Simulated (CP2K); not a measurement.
**C4H7Al (SMILES C#[C][AlH][CH2]C): GFN2-xTB**

What is the energy difference between two shapes of C4H7Al at GFN2-xTB? 

Program for the calculation: CP2K 2026.2.

3 further runs of the same task are left out: 1 that didn't finish, 2 set aside as unsound or not needed.

## (1) The molecule

C4H7Al has 12 atoms, charge 0, and is taken as a singlet. As SMILES, `C#[C][AlH][CH2]C`. The shape comes from a force field and isn't a relaxed structure. This is one conformer, not always the lowest.

Bond lengths: C1–C2 1.141 Å, C2–Al3 1.920 Å, Al3–C4 1.960 Å, C4–C5 1.537 Å, C1–H6 1.136 Å, Al3–H7 1.656 Å, C4–H8 1.140 Å, C4–H9 1.069 Å, C5–H10 1.101 Å, C5–H11 1.119 Å, C5–H12 1.076 Å. Some angles: C1–C2–Al3 179.7°, C2–Al3–C4 122.9°, Al3–C4–C5 112.8°, C2–C1–H6 178.2°, C2–Al3–H7 119.5°, C4–Al3–H7 117.5°, Al3–C4–H8 105.9°, Al3–C4–H9 111.1°, C5–C4–H8 106.0°, C5–C4–H9 113.9°.

## (2) The energy at GFN2-xTB

Contents of calc.inp:

```
&global
   project calc
   run_type ENERGY
   print_level MEDIUM
&end global
&force_eval
   method Quickstep
   &dft
      charge 0
      multiplicity 1
      &qs
         method XTB
         eps_default 1.0E-10
         &xtb
            gfn_type TBLITE
            &tblite
               method GFN2
            &end tblite
            check_atomic_charges F
         &end xtb
      &end qs
      &poisson
         periodic NONE
         poisson_solver ANALYTIC
      &end poisson
      &scf
         scf_guess ATOMIC
         eps_scf 1.0E-07
         max_scf 150
         added_mos 4
         &diagonalization
            algorithm STANDARD
         &end diagonalization
         &mixing
            method DIRECT_P_MIXING
            alpha 0.4
         &end mixing
      &end scf
      &print
         &moments
            periodic F
            reference COM
            max_moment 1
         &end moments
         &mo ON
            energies T
            occupation_numbers T
            ndigits 6
            &each
               qs_scf 0
            &end each
            add_last NUMERIC
         &end mo
         &hirshfeld OFF
         &end hirshfeld
      &end print
   &end dft
   &subsys
      &cell
         abc [angstrom] 11.6 13.9 12
         periodic NONE
      &end cell
      &coord
         C      4.607300     8.969600     7.022200
         C      5.209500     8.000500     7.049100
         Al     6.232000     6.376000     7.096700
         C      5.774200     4.797500     6.028800
         C      5.644300     5.110200     4.529900
         H      3.984000     9.918400     6.974200
         H      7.616000     6.309800     8.003600
         H      4.736100     4.477900     6.374000
         H      6.430300     3.981600     6.245900
         H      6.645200     5.434900     4.206800
         H      4.898100     5.930700     4.382800
         H      5.345300     4.225400     3.996400
      &end coord
   &end subsys
&end force_eval
```

Command:

```console
$ OMP_NUM_THREADS=1 cp2k.psmp -i calc.inp -o calc.out
```

The program printed:

```text
CP2K| version string:                                       CP2K version 2026.2
[...]
 GLOBAL| Method name                                                        CP2K
[...]
 GLOBAL| Run type                                                         ENERGY
[...]
                             - Atoms:                                         12
[...]
                             - Spherical basis functions:                     32
[...]
 Number of electrons:                                                         26
[...]
  *** SCF run converged in    19 steps ***
[...]
  Fermi energy:                                                -0.24633783079529
[...]
 TB_DIPOLE| Moment [Debye]         -0.72712198      -0.44469666      -0.66564379
 TB_DIPOLE| Derivative [a.u.]       0.00000000       0.00000000       0.00000000
[...]
 ENERGY| Total FORCE_EVAL ( QS ) energy [hartree]            -13.074208255315051
[...]
```

It took 0.24 s on 1 thread of Arm Neoverse V2, shared host.

## (3) The distorted shape, same level

Contents of job.inp:

```
&GLOBAL
 PROJECT_NAME job
 RUN_TYPE ENERGY
 PRINT_LEVEL MEDIUM
&END GLOBAL

&FORCE_EVAL
 METHOD Quickstep
 &DFT
  # Quickstep
  &QS
   METHOD XTB
   EPS_DEFAULT 1.0E-10
   &XTB
    GFN_TYPE TBLITE
    &TBLITE
     METHOD GFN2
    &END TBLITE
    CHECK_ATOMIC_CHARGES F
   &END XTB
  &END QS
  # isolated system
  &POISSON
   PERIODIC NONE
   POISSON_SOLVER ANALYTIC
  &END POISSON
  # SCF settings
  &SCF
   SCF_GUESS ATOMIC
   EPS_SCF 1.0E-07
   MAX_SCF 150
   ADDED_MOS 4
   &DIAGONALIZATION
    ALGORITHM STANDARD
   &END DIAGONALIZATION
   &MIXING
    METHOD DIRECT_P_MIXING
    ALPHA 0.4
   &END MIXING
  &END SCF
  &PRINT
   &MOMENTS
    PERIODIC F
    REFERENCE COM
    MAX_MOMENT 1
   &END MOMENTS
   &MO ON
    ENERGIES T
    OCCUPATION_NUMBERS T
    NDIGITS 6
    &EACH
     QS_SCF 0
    &END EACH
    ADD_LAST NUMERIC
   &END MO
   &HIRSHFELD OFF
   &END HIRSHFELD
  &END PRINT
 &END DFT
 &SUBSYS
  # vacuum box
  &CELL
   ABC 11.6 13.9 12
   PERIODIC NONE
  &END CELL
  &COORD
   C      4.622888     8.951300     7.039837
   C      5.226769     8.025662     7.071998
   Al     6.213458     6.348455     7.094785
   C      5.763026     4.817716     6.038103
   C      5.640685     5.115433     4.544185
   H      3.981402     9.924335     6.983375
   H      7.618598     6.286080     8.018602
   H      4.759954     4.468813     6.387870
   H      6.417041     3.975665     6.277281
   H      6.659916     5.407615     4.233386
   H      4.900501     5.952252     4.415548
   H      5.320973     4.234114     3.981398
  &END COORD
 &END SUBSYS
&END FORCE_EVAL
```

Command:

```console
$ OMP_NUM_THREADS=1 cp2k.psmp -i job.inp > job.out 2>&1
```

The program printed:

```text
CP2K| version string:                                       CP2K version 2026.2
[...]
 GLOBAL| Method name                                                        CP2K
[...]
 GLOBAL| Run type                                                         ENERGY
[...]
                             - Atoms:                                         12
[...]
                             - Spherical basis functions:                     32
[...]
 Number of electrons:                                                         26
[...]
  *** SCF run converged in    19 steps ***
[...]
  Fermi energy:                                                -0.24730629546816
[...]
 TB_DIPOLE| Moment [Debye]         -0.79568142      -0.72693209      -0.83508099
 TB_DIPOLE| Derivative [a.u.]       0.00000000       0.00000000       0.00000000
[...]
 ENERGY| Total FORCE_EVAL ( QS ) energy [hartree]            -13.053741596639604
[...]
```

Wall time 0.24 s (1 thread of Arm Neoverse V2, shared host).

## (4) Outcome

At GFN2-xTB:

| quantity | value |
| --- | --- |
| first shape: total energy | -13.07421 Eh |
| first shape: dipole moment (from atomic charges alone) | 1.08 D |
| first shape: HOMO energy | -10.13 eV |
| first shape: LUMO energy | -5.81 eV |
| first shape: HOMO–LUMO gap | 4.32 eV |
| distorted shape: total energy | -13.05374 Eh |
| distorted shape: dipole moment (from atomic charges alone) | 1.36 D |
| distorted shape: HOMO energy | -10.22 eV |
| distorted shape: LUMO energy | -5.83 eV |
| distorted shape: HOMO–LUMO gap | 4.39 eV |
| energy change with the atoms displaced | 0.557 eV |

With the atoms displaced the energy rises by 0.56 eV (53.7 kJ/mol). The first shape isn't relaxed at this level, so the change isn't measured from a minimum. The dipole (first shape) comes from point charges on the atoms alone, without atomic dipoles, so it is partial. The dipole (distorted shape) comes from point charges on the atoms alone, without atomic dipoles, so it is partial.
